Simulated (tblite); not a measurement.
# One shape, several levels: doublet GaSiSbH6O+

Aim: a comparison of 3 runs (GFN2-xTB, GFN1-xTB, IPEA1-xTB) of doublet GaSiSbH6O+. 

The results are computed with tblite 0.8.0.

31 further runs of the same task are left out: 31 set aside as unsound or not needed.

## (1) The molecule

The species is GaSiSbH6O+ (10 atoms), meant as a doublet with charge +1. SMILES of the parent species: `[SiH3][GaH][O][SbH2]`. Geometry: a GFN2-xTB relaxation, a rough one for these elements and not checked as a minimum. This is one conformer, not always the lowest. That shape belongs to the parent species and isn't relaxed for this state.

Bond lengths: Si1–Ga2 2.396 Å, Ga2–O3 1.726 Å, O3–Sb4 1.963 Å, Si1–H5 1.475 Å, Si1–H6 1.476 Å, Si1–H7 1.476 Å, Ga2–H8 1.613 Å, Sb4–H9 1.708 Å, Sb4–H10 1.709 Å. Some angles: Si1–Ga2–O3 111.4°, Ga2–O3–Sb4 176.8°, Si1–Ga2–H8 136.9°, O3–Ga2–H8 111.7°, Ga2–Si1–H5 112.5°, Ga2–Si1–H6 111.7°, Ga2–Si1–H7 111.0°, O3–Sb4–H9 92.0°, O3–Sb4–H10 91.8°, H5–Si1–H6 107.0°.

## (2) Energy and forces at GFN2-xTB (run 1)

Contents of xtb_job.py:

```python
import json
import numpy as np
from ase import Atoms
from ase.units import Bohr
from tblite.ase import TBLite
from ase.units import kJ, mol as mol_
from ase.units import Debye

system = Atoms(["Si", "Ga", "O", "Sb", "H", "H", "H", "H", "H", "H"], positions=Bohr * np.array([
    [-3.236307, 1.094340, -1.854521],
    [-1.062404, -2.368054, 0.093069],
    [1.955092, -1.522250, 0.997322],
    [5.385682, -0.720231, 2.159900],
    [-5.720466, 0.355684, -2.877996],
    [-3.685004, 3.173663, -0.051060],
    [-1.759335, 2.131932, -3.980292],
    [-1.674108, -5.271297, 0.791682],
    [4.266132, 1.241739, 4.466405],
    [5.530699, 1.884473, 0.255491],
]))
start = system.get_positions()

system.calc = TBLite(method="GFN2-xTB", charge=1, multiplicity=2, accuracy=0.1)
print(f"Energy: {system.get_potential_energy() / (kJ / mol_):.6f} kJ/mol")
print(f"Dipole: {np.linalg.norm(system.get_dipole_moment()) / Debye:.4f} D")
for a, q in zip(system, system.get_charges()):
    print(f"{a.symbol}{a.index + 1} {q:+.4f}")
print("Forces (eV/angstrom):")
for a, F in zip(system, system.get_forces()):
    print(f"{a.symbol:<2} {F[0]:11.6f} {F[1]:11.6f} {F[2]:11.6f}")
json.dump(dict(energy=system.get_potential_energy(), forces=system.get_forces().tolist(), dipole=system.get_dipole_moment().tolist(), charges=system.get_charges().tolist(),
               symbols=system.get_chemical_symbols(), start=start.tolist(), final=system.positions.tolist()), open("results.json", "w"))
```

Command:

```
$ python xtb_job.py
```

Log:

```text
------------------------------------------------------------
  cycle        total energy    energy error   density error
------------------------------------------------------------
      1     -11.48626734603  -1.1531055E+01   6.8180822E-01
      2     -11.75779599774  -2.7152865E-01   3.2053199E-01
      3     -11.64541491529   1.1238108E-01   3.1454254E-01
      4     -11.84059509974  -1.9518018E-01   1.4836369E-01
      5     -11.81081130013   2.9783800E-02   9.0123941E-02
      6     -11.83311285021  -2.2301550E-02   7.7419560E-02
      7     -11.83939342334  -6.2805731E-03   5.6559108E-02
      8     -11.84577847293  -6.3850496E-03   1.4588868E-02
      9     -11.84577487069   3.6022415E-06   1.1163871E-02
     10     -11.84581577494  -4.0904258E-05   2.0478393E-03
     11     -11.84582514342  -9.3684774E-06   1.0084932E-03
     12     -11.84582246850   2.6749240E-06   1.3367333E-03
     13     -11.84582462404  -2.1555469E-06   8.2402335E-04
     14     -11.84582578995  -1.1659011E-06   4.2962547E-04
     15     -11.84582616133  -3.7138796E-07   2.1142612E-04
     16     -11.84582625374  -9.2410477E-08   7.2070204E-05
     17     -11.84582626206  -8.3188780E-09   4.1460009E-05
     18     -11.84582626593  -3.8659884E-09   4.9845585E-06
     19     -11.84582626597  -3.6488146E-11   1.4141101E-06
------------------------------------------------------------

 total:                                   0.006 sec
Energy: -31101.212582 kJ/mol
Dipole: 1.7259 D
Si1 +0.5054
Ga2 +0.2466
O3 -0.5007
Sb4 +0.5369
H5 +0.0155
H6 +0.0285
H7 +0.0277
H8 +0.0630
H9 +0.0352
H10 +0.0418
Forces (eV/angstrom):
Si   -0.630638    1.181927   -0.615655
Ga    0.182796   -0.581882    0.284278
O    -0.246278   -0.118068   -0.113159
Sb    0.084263    0.336126    0.147282
H     0.002859   -0.363733    0.095958
H     0.138092   -0.100830    0.273077
H     0.266406   -0.166627   -0.005583
H     0.124084    0.083133    0.001104
H     0.016553   -0.155179    0.085165
H     0.061862   -0.114868   -0.152468
```

Wall time 0.12 s (1 thread of Intel Xeon 6975P-C (Granite Rapids), shared host).

## (3) Energy and forces at GFN1-xTB (run 2)

Contents of calc.py:

```python
"""GFN1-xTB energy and gradient"""
import json
import numpy as np
from tblite.interface import Calculator
from tblite.interface import symbols_to_numbers

geometry = """
Si    -1.712580     0.579100    -0.981370
Ga    -0.562200    -1.253120     0.049250
O      1.034590    -0.805540     0.527760
Sb     2.849980    -0.381130     1.142970
H     -3.027140     0.188220    -1.522970
H     -1.950020     1.679430    -0.027020
H     -0.931000     1.128170    -2.106280
H     -0.885900    -2.789450     0.418940
H      2.257540     0.657100     2.363520
H      2.926720     0.997220     0.135200
"""
lines = [l.split() for l in geometry.strip().splitlines()]
symbols = [l[0] for l in lines]
numbers = np.array(symbols_to_numbers(symbols))
positions = np.array([l[1:4] for l in lines], float) / 0.52917721

xtb = Calculator("GFN1-xTB", numbers, positions, charge=1, uhf=1)
xtb.set("accuracy", 0.1)
sp = xtb.singlepoint()

print(f"E(total): {sp.get('energy') * 627.5095:.8f} kcal/mol")
eps = np.atleast_2d(sp.get("orbital-energies")) * 27.211386
occ = np.atleast_2d(sp.get("orbital-occupations"))
filled = occ.sum(axis=0) if eps.shape[0] == 1 else occ[0]
homo = np.nonzero(filled > 0.5)[0].max()
print("  MO   occupation   energy/eV")
for i in range(max(0, homo - 4), min(eps.shape[1], homo + 5)):
    print(f"{i + 1:4d} {filled[i]:10.4f} {eps[0, i]:12.4f}")
mu = sp.get("dipole") * 2.541746
print(f"dipole: {np.linalg.norm(mu):.4f} D, components " + " ".join(f"{c:.4f}" for c in mu))
q = sp.get("charges")
g = sp.get("gradient")
print("atom     charge      dE/dx        dE/dy        dE/dz   (Eh/bohr)")
for i, s in enumerate(symbols):
    print(f"{s:<2}{i + 1:<3} {q[i]:9.4f} {g[i, 0]:12.7f} {g[i, 1]:12.7f} {g[i, 2]:12.7f}")
print(f"gradient norm {np.linalg.norm(g):.6f} Eh/bohr")
out = {k: np.asarray(sp.get(k)).tolist() for k in ("energy", "gradient", "charges", "dipole", "orbital-energies", "orbital-occupations")}
out.update(symbols=symbols, positions=(positions * 0.529177210903).tolist())
json.dump(out, open("results.json", "w"))
```

Command:

```
$ python calc.py
```

Log:

```text
------------------------------------------------------------
  cycle        total energy    energy error   density error
------------------------------------------------------------
      1     -12.76454351123  -1.2817493E+01   5.2820339E-01
      2     -13.15985403481  -3.9531052E-01   1.5520752E-01
      3     -13.16441645349  -4.5624187E-03   1.0769975E-01
      4     -13.16660637600  -2.1899225E-03   4.5103972E-02
      5     -13.17358409892  -6.9777229E-03   1.1384479E-02
      6     -13.17383905303  -2.5495410E-04   6.9562589E-03
      7     -13.17396527666  -1.2622364E-04   1.8543254E-03
      8     -13.17397456667  -9.2900043E-06   1.0790435E-03
      9     -13.17397955387  -4.9872028E-06   2.6528816E-04
     10     -13.17397975534  -2.0146485E-07   3.2048521E-05
     11     -13.17397975948  -4.1444359E-09   3.2933554E-06
     12     -13.17397975952  -3.8683723E-11   1.4578441E-06
------------------------------------------------------------

 total:                                   0.006 sec
E(total): -8266.79745191 kcal/mol
  MO   occupation   energy/eV
   8     2.0000     -17.4124
   9     2.0000     -17.3735
  10     2.0000     -16.5207
  11     2.0000     -16.1519
  12     1.0000     -15.3716
  13     0.0000     -11.5495
  14     0.0000     -10.8483
  15     0.0000     -10.6395
  16     0.0000     -10.2095
dipole: 3.6791 D, components -0.4819 -3.6401 -0.2309
atom     charge      dE/dx        dE/dy        dE/dz   (Eh/bohr)
Si1      0.4530    0.0067790   -0.0112477    0.0063396
Ga2      0.5890    0.0109177    0.0261107   -0.0046284
O 3     -0.5232    0.0012840   -0.0003908    0.0018429
Sb4      0.5002   -0.0082444   -0.0158530   -0.0049724
H 5     -0.0160    0.0002729    0.0021323   -0.0005801
H 6     -0.0087   -0.0017889    0.0014131   -0.0019854
H 7     -0.0081   -0.0025598    0.0016943   -0.0007977
H 8      0.0222   -0.0006655   -0.0129975    0.0044932
H 9     -0.0078   -0.0034047    0.0043686    0.0018323
H 10    -0.0007   -0.0025901    0.0047701   -0.0015440
gradient norm 0.040790 Eh/bohr
```

It took 0.1 s on 1 thread of Intel Xeon 6975P-C (Granite Rapids), shared host.

## (4) Energy and gradient at IPEA1-xTB (run 3)

Contents of job.py:

```python
import json
import numpy as np
from tblite.interface import Calculator

symbols = ["Si", "Ga", "O", "Sb", "H", "H", "H", "H", "H", "H"]
numbers = np.array([14, 31, 8, 51, 1, 1, 1, 1, 1, 1])
positions = np.array([  # bohr
    [-3.236307, 1.094340, -1.854521],
    [-1.062404, -2.368054, 0.093069],
    [1.955092, -1.522250, 0.997322],
    [5.385682, -0.720231, 2.159900],
    [-5.720466, 0.355684, -2.877996],
    [-3.685004, 3.173663, -0.051060],
    [-1.759335, 2.131932, -3.980292],
    [-1.674108, -5.271297, 0.791682],
    [4.266132, 1.241739, 4.466405],
    [5.530699, 1.884473, 0.255491],
])

tb = Calculator("IPEA1-xTB", numbers, positions, charge=1, uhf=1)
tb.set("accuracy", 0.1)
tb.add("spin-polarization", 1.0)
res = tb.singlepoint()

print(f"E(total): {res.get('energy'):.8f} Eh")
eps = np.atleast_2d(res.get("orbital-energies")) * 27.211386
occ = np.atleast_2d(res.get("orbital-occupations"))
filled = occ.sum(axis=0) if eps.shape[0] == 1 else occ[0]
homo = np.nonzero(filled > 0.5)[0].max()
print(f"HOMO {eps[0, homo]:.4f} eV")
if homo + 1 < eps.shape[1]:
    print(f"LUMO {eps[0, homo + 1]:.4f} eV, gap {eps[0, homo + 1] - eps[0, homo]:.4f} eV")
mu = res.get("dipole") * 2.541746
print(f"Dipole moment: {np.linalg.norm(mu):.4f} D, components " + " ".join(f"{c:.4f}" for c in mu))
q = res.get("charges")
g = res.get("gradient")
print("atom     charge      dE/dx        dE/dy        dE/dz   (Eh/bohr)")
for i, s in enumerate(symbols):
    print(f"{s:<2}{i + 1:<3} {q[i]:9.4f} {g[i, 0]:12.7f} {g[i, 1]:12.7f} {g[i, 2]:12.7f}")
print(f"gradient norm {np.linalg.norm(g):.6f} Eh/bohr")
out = {k: np.asarray(res.get(k)).tolist() for k in ("energy", "gradient", "charges", "dipole", "orbital-energies", "orbital-occupations")}
out.update(symbols=symbols, positions=(positions * 0.529177210903).tolist())
json.dump(out, open("results.json", "w"))
```

Command:

```
$ python job.py
```

Log:

```text
------------------------------------------------------------
  cycle        total energy    energy error   density error
------------------------------------------------------------
      1     -12.78700723272  -1.2862608E+01   3.3422793E-01
      2     -12.79880876735  -1.1801535E-02   2.7869469E-01
      3     -13.28992957613  -4.9112081E-01   1.5835488E-01
      4     -13.44833753349  -1.5840796E-01   8.0324967E-02
      5     -13.47229105821  -2.3953525E-02   2.2982257E-02
      6     -13.47355876686  -1.2677087E-03   7.1648775E-03
      7     -13.47360686190  -4.8095040E-05   3.6598157E-03
      8     -13.47366595383  -5.9091931E-05   1.6074944E-03
      9     -13.47366551567   4.3816024E-07   1.3973201E-03
     10     -13.47368004351  -1.4527838E-05   3.1578993E-04
     11     -13.47368074326  -6.9975301E-07   3.4542902E-05
     12     -13.47368071847   2.4795135E-08   6.1878254E-05
     13     -13.47368074380  -2.5331525E-08   1.6613780E-05
     14     -13.47368074566  -1.8618884E-09   6.5702252E-06
     15     -13.47368074601  -3.5270276E-10   4.8135703E-07
------------------------------------------------------------

 total:                                   0.014 sec
E(total): -13.47368075 Eh
HOMO -15.1911 eV
LUMO -11.4754 eV, gap 3.7157 eV
Dipole moment: 2.3976 D, components 0.6272 -2.2411 0.5769
atom     charge      dE/dx        dE/dy        dE/dz   (Eh/bohr)
Si1      0.3670    0.0114429   -0.0201156    0.0110879
Ga2      0.2658   -0.0032635    0.0314497   -0.0124726
O 3     -0.3100    0.0113573    0.0053732    0.0051082
Sb4      0.4425    0.0057417   -0.0402410   -0.0038991
H 5      0.0203   -0.0068978    0.0006031   -0.0036892
H 6      0.0180   -0.0034216    0.0079766    0.0031307
H 7      0.0176    0.0015163    0.0051701   -0.0074293
H 8      0.0743   -0.0017509   -0.0217727    0.0073011
H 9      0.0463   -0.0101929    0.0140182    0.0106084
H 10     0.0583   -0.0045316    0.0175383   -0.0097459
gradient norm 0.072544 Eh/bohr
```

It took 0.12 s on 1 thread of Intel Xeon 6975P-C (Granite Rapids), shared host.

## (5) Overview of the runs

```tsv
run	level	spin polarization	energy (Eh)	largest force (eV/Å)	wall time
1	GFN2-xTB	–	-11.845826	1.474	0.12 s
2	GFN1-xTB	–	-13.173980	1.475	0.1 s
3	IPEA1-xTB	1	-13.473681	2.100	0.12 s
```

## (6) Summary of results

```
                                    quantity         value
                         run 3: total energy  -13.47368 Eh
run 3: HOMO energy (as the program lists it)     -15.19 eV
run 3: LUMO energy (as the program lists it)     -11.48 eV
             run 3: largest force on an atom    2.100 eV/Å
```

What this shows: Force-field and semi-empirical energies have zeros of their own, so their totals don't compare. All runs together took 0.34 s, the longest 0.12 s.
